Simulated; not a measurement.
# CuHg3: one candidate structure, part 3 of 4

Where does CuHg3 go from the start given, A15 type (Pm-3n, No. 223)?

DFT PBE, scalar-relativistic, plane waves, PAW.

## 7. The relaxation (the lower structure)

The input, input.yaml:

```yaml
crystal:
  lattice:
    - [4.0875420766, -3.3515136525, 0.0]
    - [4.0875420766, 3.3515136525, 0.0]
    - [0.0, 0.0, 6.4974036474]
  atoms:
    - { symbol: Cu, position: [0.6934471829, 0.3065528171, 0.0463734048] }
    - { symbol: Cu, position: [0.3065528171, 0.6934471829, 0.5463734048] }
    - { symbol: Hg, position: [0.8116196825, 0.5622594961, 0.6605833657] }
    - { symbol: Hg, position: [0.5622594961, 0.8116196825, 0.1605833657] }
    - { symbol: Hg, position: [0.9425111477, 0.0574888523, 0.3817883358] }
    - { symbol: Hg, position: [0.4377405039, 0.1883803175, 0.6605833657] }
    - { symbol: Hg, position: [0.1883803175, 0.4377405039, 0.1605833657] }
    - { symbol: Hg, position: [0.0574888523, 0.9425111477, 0.8817883358] }
basis:
  ecutwfc: 420
kpoints:
  mp_grid: { grid: [8, 8, 6] }
hamiltonian:
  xc: pbe
scf:
  occupations: { method: gaussian, width: 0.1 }
output:
  forces: true
  stress: true
  eigenvalues: true
relax:
  adjacent_minimum: "off"
  f_tol: 0.01
  max_steps: 80
  cell: { stress_tol: 0.05 }
```

Command:

```console
$ dft run input.yaml --threads 1 --pin off --max-ram 2560MiB --backend cpu --events-out ev --progress --plain --runs-dir out
```

Standard output:

```text
Warning: RAYON_NUM_THREADS=1 ignored (pool sized by the plan → 1); use --threads N
Engine: dft, x86_64-unknown-linux-gnu
Pseudopotentials: kind: paw
Pseudopotential: Cu, paw, valence charge 19, recommended cutoff 420 eV (normal), Cu.paw
Pseudopotential: Hg, paw, valence charge 20, recommended cutoff 420 eV (normal), Hg.paw
Functional definition: PBE
  parameter kappa = 0.804
  parameter beta = 0.06672455060314922
  exchange = pbe_x(kappa = kappa, mu = beta*pi^2/3)
  correlation = pbe_c(beta = beta)
Crystal: 8 atoms, lattice volume = 178.022 Å³
Basis set: ecut = 420 eV, 3479 PW (Γ), exchange–correlation on 72×72×90 points (8 copies of the dense FFT grid, shifted against one another)
Bands: 95, of which v1, the nominal top of the filled ones, is band 79 counted from 1 (78 counted from 0)
Symmetry: 4 space group operations
Space group: Cmc21 (ITA 36), of the structure as read, at distance tolerance 5.6e-5 Å
k-points: 84 of 384 (time reversal used)
Non-local potential: Cu, projectors of the file, l = 0: 3, l = 1: 2, l = 2: 3, l = 3: 1
Non-local potential: Hg, projectors of the file, l = 0: 3, l = 1: 2, l = 2: 2, l = 3: 1
PAW form: soft (Blöchl's): semilocal exchange-correlation on the pseudo side does not see the compensation charge
PAW one-centre angular grid: Cu, 590 points (default); XC on 64 Gauss nodes
PAW one-centre angular grid: Hg, 590 points (default); XC on 64 Gauss nodes
Initial density: superposition of atomic densities (neutral atoms: chi_scale 0, normalization atom), corrected by the library's trained network
Initial wavefunctions: pseudopotential atomic-orbital guess
Functional: x = pbe(κ = 0.804, μ = 0.2195149727645171), c = pbe(β = 0.06672455060314922)
SCF iter   1: F=—  HF=-96129.744151 eV  |F-HF|=—  |Δ(HF+E_count)|=         —  Δρ=1.78e-3  dr2=8.51e-3  ethr=1.77e-3  ⟨swp⟩=5.4  Hψ=26439  notcnv=0  defer=267
preconditioner: auto → Kerker (q_TF=auto, 2.675 Å⁻¹)  [metal: Δε(μ)=0.030 eV  Ē_g=10.500 eV  σ=0.100 eV  W_gap=0.16  n_scr=64 (ndim 8)  ℏωp=27.0 eV  f_vac=0.003  D(μ)=2.38/eV (n_scr^D=16)]
SCF iter   2: F=—  HF=-96129.747231 eV  |F-HF|=—  |Δ(HF+E_count)|=   3.08e-3  Δρ=1.03e-3  dr2=3.80e-3  ethr=5.39e-6  ⟨swp⟩=2.1  Hψ=12364  notcnv=0  defer=317
SCF iter   3: F=—  HF=-96129.746771 eV  |F-HF|=—  |Δ(HF+E_count)|=   4.61e-4  Δρ=3.49e-4  dr2=5.27e-4  ethr=2.41e-6  ⟨swp⟩=2.0  Hψ=10925  notcnv=0  defer=317
SCF iter   4: F=—  HF=-96129.746678 eV  |F-HF|=—  |Δ(HF+E_count)|=   9.21e-5  Δρ=2.78e-4  dr2=1.33e-4  ethr=3.34e-7  ⟨swp⟩=2.0  Hψ=8703  notcnv=0  defer=317
SCF iter   5: F=—  HF=-96129.746665 eV  |F-HF|=—  |Δ(HF+E_count)|=   1.38e-5  Δρ=1.24e-4  dr2=2.88e-5  ethr=8.39e-8  ⟨swp⟩=2.2  Hψ=9250  notcnv=0  defer=317
SCF iter   6: F=—  HF=-96129.746678 eV  |F-HF|=—  |Δ(HF+E_count)|=   1.36e-5  Δρ=2.95e-5  dr2=2.76e-6  ethr=1.82e-8  ⟨swp⟩=2.1  Hψ=12434  notcnv=0  defer=317
SCF iter   7: F=—  HF=-96129.746679 eV  |F-HF|=—  |Δ(HF+E_count)|=   8.47e-7  Δρ=1.78e-5  dr2=6.22e-7  ethr=1.74e-9  ⟨swp⟩=2.6  Hψ=12596  notcnv=0  defer=317
SCF iter   8: F=-96129.746679 eV  HF=-96129.746679 eV  |F-HF|=2.45e-8  |Δ(HF+E_count)|=   5.70e-8  Δρ=3.88e-6  dr2=5.75e-8  ethr=6.33e-11  ⟨swp⟩=8.5  Hψ=37193  notcnv=0
SCF 1 converged in 8 iterations: F = -96129.746679 eV  dr2 = 5.75e-8
relax step   1: F+E_penalty+E_count = -96129.74667909 eV  Δ(F+E_penalty+E_count) = +0.000e0 eV  max|allowed force component| = 2.580e-2 eV/Å  Δτ_max = 0.0000 Å  P = +0.353 GPa  Ω = 178.022 Å³  (8 SCF iters, dr2 threshold 1.00e-7 eV, accepted)
Crystal: 8 atoms, lattice volume = 179.561 Å³
Basis set: ecut = 420 eV, 3483 PW (Γ), exchange–correlation on 72×72×90 points (8 copies of the dense FFT grid, shifted against one another)
Initial density: handed on by an earlier stage of this run
Initial wavefunctions: those handed on with the density
iter 1 solved again at ethr=2.20e-6 eV; its pass at ethr=3.10e-3 eV (dr2=3.48e-3 eV) is discarded
SCF iter   1: F=—  HF=-96129.764703 eV  |F-HF|=—  |Δ(HF+E_count)|=         —  Δρ=1.49e-3  dr2=3.50e-3  ethr=2.20e-6  ⟨swp⟩=2.3  Hψ=38199  notcnv=0
preconditioner: auto → Kerker (q_TF=auto, 2.671 Å⁻¹)  [metal: Δε(μ)=0.021 eV  Ē_g=10.465 eV  σ=0.100 eV  W_gap=0.12  n_scr=64 (ndim 8)  ℏωp=26.9 eV  f_vac=0.005  D(μ)=2.06/eV (n_scr^D=6)]
SCF iter   2: F=—  HF=-96129.764115 eV  |F-HF|=—  |Δ(HF+E_count)|=   5.88e-4  Δρ=7.71e-4  dr2=1.12e-3  ethr=2.20e-6  ⟨swp⟩=1.0  Hψ=7980  notcnv=0
SCF iter   3: F=—  HF=-96129.763906 eV  |F-HF|=—  |Δ(HF+E_count)|=   2.09e-4  Δρ=4.29e-4  dr2=2.36e-4  ethr=7.12e-7  ⟨swp⟩=2.1  Hψ=11916  notcnv=0
SCF iter   4: F=—  HF=-96129.763826 eV  |F-HF|=—  |Δ(HF+E_count)|=   7.93e-5  Δρ=1.11e-4  dr2=1.75e-5  ethr=1.49e-7  ⟨swp⟩=2.0  Hψ=14112  notcnv=0
SCF iter   5: F=—  HF=-96129.763829 eV  |F-HF|=—  |Δ(HF+E_count)|=   3.15e-6  Δρ=2.75e-5  dr2=2.01e-6  ethr=1.11e-8  ⟨swp⟩=2.5  Hψ=11333  notcnv=0
SCF iter   6: F=-96129.763829 eV  HF=-96129.763830 eV  |F-HF|=4.29e-8  |Δ(HF+E_count)|=   2.03e-7  Δρ=8.98e-6  dr2=2.36e-7  ethr=5.06e-10  ⟨swp⟩=6.4  Hψ=30772  notcnv=0
SCF 2 converged in 6 iterations: F = -96129.763829 eV  dr2 = 2.36e-7
relax step   2: F+E_penalty+E_count = -96129.76382948 eV  Δ(F+E_penalty+E_count) = -1.715e-2 eV  max|allowed force component| = 2.601e-2 eV/Å  Δτ_max = 0.0159 Å  P = -0.035 GPa  Ω = 179.561 Å³  energy of the carried Pulay correction = -5.600e-4 eV  (6 SCF iters, dr2 threshold 8.00e-7 eV, accepted)
Crystal: 8 atoms, lattice volume = 179.704 Å³
Basis set: ecut = 420 eV, 3493 PW (Γ), exchange–correlation on 72×72×90 points (8 copies of the dense FFT grid, shifted against one another)
iter 1 solved again at ethr=5.32e-6 eV; its pass at ethr=3.10e-3 eV (dr2=8.41e-3 eV) is discarded
SCF iter   1: F=—  HF=-96129.774739 eV  |F-HF|=—  |Δ(HF+E_count)|=         —  Δρ=2.28e-3  dr2=8.28e-3  ethr=5.32e-6  ⟨swp⟩=2.4  Hψ=40563  notcnv=0
preconditioner: auto → Kerker (q_TF=auto, 2.670 Å⁻¹)  [metal: Δε(μ)=0.013 eV  Ē_g=10.453 eV  σ=0.100 eV  W_gap=0.07  n_scr=64 (ndim 8)  ℏωp=26.9 eV  f_vac=0.004  D(μ)=1.95/eV (n_scr^D=6)]
SCF iter   2: F=—  HF=-96129.773304 eV  |F-HF|=—  |Δ(HF+E_count)|=   1.44e-3  Δρ=1.34e-3  dr2=3.32e-3  ethr=5.24e-6  ⟨swp⟩=1.0  Hψ=7980  notcnv=0
SCF iter   3: F=—  HF=-96129.772591 eV  |F-HF|=—  |Δ(HF+E_count)|=   7.13e-4  Δρ=2.74e-4  dr2=8.12e-5  ethr=2.10e-6  ⟨swp⟩=2.0  Hψ=11935  notcnv=0
SCF iter   4: F=—  HF=-96129.772536 eV  |F-HF|=—  |Δ(HF+E_count)|=   5.52e-5  Δρ=1.82e-4  dr2=4.32e-5  ethr=5.14e-8  ⟨swp⟩=2.0  Hψ=14416  notcnv=0
SCF iter   5: F=—  HF=-96129.772532 eV  |F-HF|=—  |Δ(HF+E_count)|=   3.58e-6  Δρ=3.66e-5  dr2=4.19e-6  ethr=2.73e-8  ⟨swp⟩=2.0  Hψ=11927  notcnv=0
SCF iter   6: F=-96129.772532 eV  HF=-96129.772532 eV  |F-HF|=1.20e-8  |Δ(HF+E_count)|=   2.17e-7  Δρ=1.27e-5  dr2=3.54e-7  ethr=4.28e-10  ⟨swp⟩=8.0  Hψ=37696  notcnv=0
SCF 3 converged in 6 iterations: F = -96129.772532 eV  dr2 = 3.54e-7
relax step   3: F+E_penalty+E_count = -96129.77253195 eV  Δ(F+E_penalty+E_count) = -8.702e-3 eV  max|allowed force component| = 3.711e-2 eV/Å  Δτ_max = 0.0371 Å  P = -0.031 GPa  Ω = 179.704 Å³  energy of the carried Pulay correction = -6.114e-4 eV  (6 SCF iters, dr2 threshold 6.77e-7 eV, accepted)
[... 11 lines left out ...]
relax step   4: F+E_penalty+E_count = -96129.77345811 eV  Δ(F+E_penalty+E_count) = -9.262e-4 eV  max|allowed force component| = 2.721e-2 eV/Å  Δτ_max = 0.0128 Å  P = -0.014 GPa  Ω = 179.612 Å³  energy of the carried Pulay correction = -5.783e-4 eV  (7 SCF iters, dr2 threshold 8.61e-8 eV, accepted)
[... 10 lines left out ...]
relax step   5: F+E_penalty+E_count = -96129.77396222 eV  Δ(F+E_penalty+E_count) = -5.041e-4 eV  max|allowed force component| = 2.701e-3 eV/Å  Δτ_max = 0.0092 Å  P = +0.014 GPa  Ω = 179.385 Å³  energy of the carried Pulay correction = -4.962e-4 eV  (6 SCF iters, dr2 threshold 4.63e-8 eV, accepted)
Initial wavefunctions: pseudopotential atomic-orbital guess (no wavefunctions were taken with the density)
iter 1 solved again at ethr=6.13e-8 eV; its pass at ethr=3.10e-3 eV (dr2=9.69e-5 eV) is discarded
SCF iter   1: F=—  HF=-96129.771381 eV  |F-HF|=—  |Δ(HF+E_count)|=         —  Δρ=4.42e-4  dr2=9.07e-6  ethr=6.13e-8  ⟨swp⟩=3.0  Hψ=48655  notcnv=0
preconditioner: auto → Kerker (q_TF=auto, 2.671 Å⁻¹)  [metal: Δε(μ)=0.008 eV  Ē_g=10.462 eV  σ=0.100 eV  W_gap=0.05  n_scr=64 (ndim 8)  ℏωp=26.9 eV  f_vac=0.003  D(μ)=1.89/eV (n_scr^D=6)]
SCF iter   2: F=—  HF=-96129.773449 eV  |F-HF|=—  |Δ(HF+E_count)|=   2.07e-3  Δρ=2.26e-4  dr2=2.57e-6  ethr=5.74e-9  ⟨swp⟩=2.0  Hψ=10292  notcnv=0
SCF iter   3: F=—  HF=-96129.774150 eV  |F-HF|=—  |Δ(HF+E_count)|=   7.01e-4  Δρ=1.66e-5  dr2=2.07e-7  ethr=1.63e-9  ⟨swp⟩=2.0  Hψ=11922  notcnv=0
SCF iter   4: F=—  HF=-96129.774150 eV  |F-HF|=—  |Δ(HF+E_count)|=   6.76e-7  Δρ=2.21e-6  dr2=6.63e-9  ethr=1.31e-10  ⟨swp⟩=2.0  Hψ=14117  notcnv=0
SCF iter   5: F=—  HF=-96129.774150 eV  |F-HF|=—  |Δ(HF+E_count)|=   8.34e-9  Δρ=9.60e-7  dr2=1.82e-9  ethr=4.20e-12  ⟨swp⟩=2.0  Hψ=9202  notcnv=0
SCF iter   6: F=—  HF=-96129.774150 eV  |F-HF|=—  |Δ(HF+E_count)|=   2.02e-9  Δρ=3.25e-7  dr2=2.32e-10  ethr=1.16e-12  ⟨swp⟩=2.5  Hψ=12655  notcnv=0
SCF iter   7: F=—  HF=-96129.774150 eV  |F-HF|=—  |Δ(HF+E_count)|=  2.18e-10  Δρ=1.79e-7  dr2=9.15e-11  ethr=1.00e-12  ⟨swp⟩=4.1  Hψ=22464  notcnv=0
SCF iter   8: F=-96129.774150 eV  HF=-96129.774150 eV  |F-HF|=0.00e0  |Δ(HF+E_count)|=  1.46e-11  Δρ=8.46e-8  dr2=1.84e-11  ethr=1.00e-12  ⟨swp⟩=3.8  Hψ=21272  notcnv=0
SCF 6 converged in 8 iterations: F = -96129.774150 eV  dr2 = 1.84e-11
relax step   6: F+E_penalty+E_count = -96129.77415028 eV  Δ(F+E_penalty+E_count) = -1.881e-4 eV  max|allowed force component| = 2.673e-3 eV/Å  Δτ_max = 0.0000 Å  P = +0.010 GPa  Ω = 179.385 Å³  stress off target by 1.48e-2 GPa  SCF on the basis re-selected at this cell (its energy is not comparable with the rows above)  (8 SCF iters)
basis re-selected at this cell: Δ(F+E_penalty+E_count) = -1.881e-4 eV, ΔP = -0.004 GPa vs the last step (what re-selecting the basis moved, of the pressure what is left beyond the Pulay correction that the steps carried, after the strain that the cell walked since its last selection, with what the two solves' SCF thresholds leave and, on support functions, any second-order correction that the steps lacked; it is no measure of the basis error at this ecutwfc). This SCF's stress stands 1.48e-2 GPa from its target on what of the cell is left free (relax.cell.stress_tol is 5.00e-2 GPa) and its largest allowed force component is 2.67e-3 eV/Å (relax.f_tol is 1.00e-2 eV/Å): within both
SCF converged after 8 iterations
Free energy (F): -96129.774150 eV
Harris-Foulkes:  -96129.774150 eV  (|F-HF|=0.00e0)
Internal energy: -96129.764695 eV  (E = F + TS)
E sigma→0 (E₀):  -96129.769423 eV
Entropy (-TS):   -0.009455 eV (-1.182 meV/atom)
Fermi energy:    13.674159 eV
--- Per-component energies (eV) ---
  E_band       = -3292.130936
  E_kinetic    = 4222.954963
  E_local      = -25468.303731  (includes V_loc(G=0)·N_el)
  E_nonlocal   = 1227.032925
  E_hartree    = 11054.919372
  E_xc         = -1499.501790
  E_vxc        = -1801.821098  (∫ρ·V_xc dr)
  E_paw        = -63006.950700  (= ΣΔE_a)
  E_vpaw       = -3581.839395  (= ΣTr[D̂ρ^β])
  E_aug_tail   = 0.006060  (compensation charges beyond the density's cutoff)
  E_ewald      = -22659.921794
  E_smearing   = -0.009455  (= −TS)
  E_closure    = -0.000000  (closes the sum)
  Σ components = -96129.774150   (vs F -96129.774150, Δ=0.00e0)
--- Forces (eV/Å), atoms counted from 1 ---
  atom   1  Cu    -0.00000000     0.00264394     0.00117766
  atom   2  Cu    -0.00000000    -0.00264394     0.00117766
  atom   3  Hg    -0.00036574     0.00267310    -0.00065075
  atom   4  Hg    -0.00036574    -0.00267310    -0.00065075
  atom   5  Hg     0.00000000     0.00053293     0.00012388
  atom   6  Hg     0.00036574     0.00267310    -0.00065075
  atom   7  Hg     0.00036574    -0.00267310    -0.00065075
  atom   8  Hg    -0.00000000    -0.00053293     0.00012388
  max |Σ_I F_I| component: 6.15e-8 eV/Å
--- Stress (GPa, compression-positive) ---
        0.014839      -0.000000      -0.000000
       -0.000000       0.011293      -0.000000
       -0.000000      -0.000000       0.003510
  P = ⅓ Tr σ = 0.0099 GPa (0.099 kbar)
--- Band table (eV; the first three rows and the last of 84) ---
  k-point 0: bands = ["-101.2472", "-101.2471", "-101.1628", "-101.1627", "-101.1623", "-101.1623", "-98.5931", "-98.5931", "-56.0172", "-56.0171", "-55.9783", "-55.9783", "-55.9623", "-55.9623", "-49.7088", "-49.7050", "-49.6917", "-49.6886", "-49.6801", "-49.6778", "-49.6289", "-49.6282", "-49.6164", "-49.6155", "-49.6013", "-49.5998", "-49.5964", "-49.5962", "-49.5879", "-49.5852", "-49.5844", "-49.5836", "4.8984", "5.9482", "5.9655", "6.0983", "6.1108", "6.1696", "6.2896", "6.4482", "6.4682", "6.4841", "6.4929", "6.5384", "6.6325", "6.7143", "6.7247", "6.7373", "6.8328", "6.9369", "7.0129", "7.0366", "7.1125", "7.1215", "7.1298", "7.1678", "7.2394", "7.3148", "7.3242", "7.3877", "7.6331", "7.7078", "7.7801", "9.0653", "9.5683", "10.4011", "10.9212", "10.9931", "11.0575", "11.1832", "11.2449", "11.2452", "11.2699", "11.3306", "11.4199", "11.8070", "12.5763", "12.7661", "12.9012", "15.3663", "15.8212", "15.8311", "15.9667", "16.4861", "16.6962", "17.0455", "17.4099", "17.7558", "18.4955", "19.0192", "20.1306", "20.4510", "20.5375", "21.3525", "21.5140"]
  k-point 1: bands = ["-101.2472", "-101.2471", "-101.1628", "-101.1627", "-101.1623", "-101.1623", "-98.5931", "-98.5931", "-56.0172", "-56.0171", "-55.9783", "-55.9783", "-55.9623", "-55.9623", "-49.7085", "-49.7053", "-49.6915", "-49.6888", "-49.6799", "-49.6779", "-49.6288", "-49.6283", "-49.6163", "-49.6155", "-49.6012", "-49.5999", "-49.5964", "-49.5962", "-49.5877", "-49.5854", "-49.5843", "-49.5836", "4.9954", "5.9456", "5.9505", "6.1327", "6.1563", "6.1642", "6.2768", "6.3682", "6.4283", "6.4531", "6.4642", "6.4694", "6.6219", "6.7582", "6.7854", "6.8096", "6.8390", "6.9424", "7.0305", "7.0546", "7.0880", "7.1200", "7.1434", "7.1599", "7.2476", "7.3019", "7.3349", "7.3842", "7.6004", "7.7080", "7.7750", "8.3288", "10.1619", "10.4542", "10.9086", "11.0313", "11.0606", "11.1759", "11.2392", "11.2510", "11.2621", "11.3249", "11.7644", "11.8846", "12.6363", "12.7724", "12.9305", "15.2145", "15.3427", "15.5086", "15.7971", "15.8116", "16.6696", "17.7510", "18.1297", "18.1466", "18.8474", "18.9762", "19.3430", "19.6086", "21.4533", "21.6100", "21.9398"]
  k-point 2: bands = ["-101.2471", "-101.2471", "-101.1628", "-101.1628", "-101.1623", "-101.1623", "-98.5931", "-98.5931", "-56.0172", "-56.0172", "-55.9783", "-55.9783", "-55.9623", "-55.9623", "-49.7079", "-49.7060", "-49.6910", "-49.6894", "-49.6795", "-49.6783", "-49.6287", "-49.6284", "-49.6161", "-49.6157", "-49.6009", "-49.6002", "-49.5963", "-49.5962", "-49.5872", "-49.5859", "-49.5841", "-49.5837", "5.2672", "5.8881", "5.9685", "6.1137", "6.1930", "6.2316", "6.2384", "6.2578", "6.3465", "6.3903", "6.3918", "6.4595", "6.6090", "6.7808", "6.8465", "6.8490", "6.9190", "6.9592", "7.0375", "7.0472", "7.0647", "7.1126", "7.1610", "7.1995", "7.2671", "7.3022", "7.3551", "7.3727", "7.5059", "7.6262", "7.7153", "7.7592", "10.5673", "10.5900", "10.8578", "10.9522", "11.1125", "11.1586", "11.2281", "11.2423", "11.2611", "11.3078", "12.0884", "12.4451", "12.8002", "12.9914", "13.1129", "14.7551", "14.8662", "14.9498", "14.9528", "16.1792", "16.3638", "17.6696", "17.8333", "18.0400", "19.4781", "19.8939", "19.9202", "19.9413", "21.6369", "22.6119", "22.9545"]
  k-point 83: bands = ["-101.2471", "-101.2471", "-101.1626", "-101.1626", "-101.1624", "-101.1624", "-98.5931", "-98.5931", "-56.0171", "-56.0171", "-55.9783", "-55.9783", "-55.9623", "-55.9623", "-49.7068", "-49.7068", "-49.6901", "-49.6901", "-49.6793", "-49.6793", "-49.6286", "-49.6286", "-49.6150", "-49.6150", "-49.6032", "-49.6032", "-49.5944", "-49.5944", "-49.5861", "-49.5861", "-49.5843", "-49.5843", "5.8700", "5.8700", "6.1383", "6.1383", "6.2343", "6.2343", "6.3771", "6.3771", "6.4530", "6.4530", "6.5189", "6.5189", "6.6622", "6.6622", "6.7532", "6.7532", "6.9655", "6.9655", "7.0940", "7.0940", "7.1591", "7.1591", "7.1687", "7.1687", "7.3120", "7.3120", "7.3856", "7.3856", "7.5384", "7.5384", "8.8229", "8.8229", "9.2125", "9.2125", "10.1334", "10.1334", "10.9156", "10.9156", "11.2879", "11.2879", "11.3462", "11.3462", "11.3679", "11.3679", "11.4512", "11.4512", "12.0423", "12.0423", "17.0496", "17.0496", "17.4661", "17.4661", "18.1845", "18.1845", "19.2014", "19.2014", "20.2543", "20.2543", "21.3267", "21.3267", "22.1057", "22.1057", "22.2262"]
--- Relaxed structure (5 steps of the walk, 5 accepted, 1 SCFs on fresh bases) ---
  F+E_penalty+E_count = -96129.77415028 eV   max|allowed force component| = 2.673e-3 eV/Å   (the final SCF, on the basis selected at the relaxed cell)
  cell:  # Å, volume = 179.3854 Å³
    - [4.161798000948792, -3.239050370757236, 0.0]
    - [4.161798000948792, 3.239050370757236, 0.0]
    - [0.0, 0.0, 6.653625343191877]
  atoms:
    - { symbol: Cu, position: [0.6903580967749509, 0.30964190322504914, 0.04110616272971505] }
    - { symbol: Cu, position: [0.30964190322504914, 0.6903580967749509, 0.541106162729715] }
    - { symbol: Hg, position: [0.8135581736629149, 0.5621769345010368, 0.6652976379345875] }
    - { symbol: Hg, position: [0.5621769345010368, 0.8135581736629149, 0.1652976379345876] }
    - { symbol: Hg, position: [0.9353167599440708, 0.06468324005592924, 0.3776270334011098] }
    - { symbol: Hg, position: [0.4378230654989631, 0.18644182633708492, 0.6652976379345875] }
    - { symbol: Hg, position: [0.18644182633708492, 0.4378230654989631, 0.1652976379345876] }
    - { symbol: Hg, position: [0.06468324005592924, 0.9353167599440708, 0.8776270334011098] }
```

Wall time 7 min (1 thread of Intel Xeon 6975P-C (Granite Rapids), shared host); peak memory 1.2 GiB.

Step by step:

| step | E - E(step 1) (eV/cell) | largest force component (eV/Å) | pressure (GPa) | volume (Å³) |
| --- | --- | --- | --- | --- |
| 1 | 0.0000 | 0.0258 | 0.35 | 178.02 |
| 2 | -0.0171 | 0.0260 | -0.04 | 179.56 |
| 3 | -0.0259 | 0.0371 | -0.03 | 179.70 |
| 4 | -0.0268 | 0.0272 | -0.01 | 179.61 |
| 5 | -0.0273 | 0.0027 | 0.01 | 179.39 |
| 6 | -0.0275 | 0.0027 | 0.01 | 179.39 |

Step 1 is the start. Step 6 repeats the geometry before it on a plane-wave basis chosen anew for that cell, so its energy need not be comparable with the rows above.

Lengths and angles in the start's conventional setting:

|  | before | after | change |
| --- | --- | --- | --- |
| a (Å) | 8.175 | 8.324 | +1.8 % |
| b (Å) | 6.703 | 6.478 | -3.4 % |
| c (Å) | 6.497 | 6.654 | +2.4 % |
| volume (Å³/atom) | 22.25 | 22.42 | +0.8 % |
| shortest distance (Å) | 2.664 | 2.658 | -0.2 % |
| space group (0.01 Å) | Cmc2_1 | Cmc2_1 | same |

Forces and stress were held to the start's 4 operations: a distortion of lower symmetry was not tested.

(Part 3 of 4 ends here.)
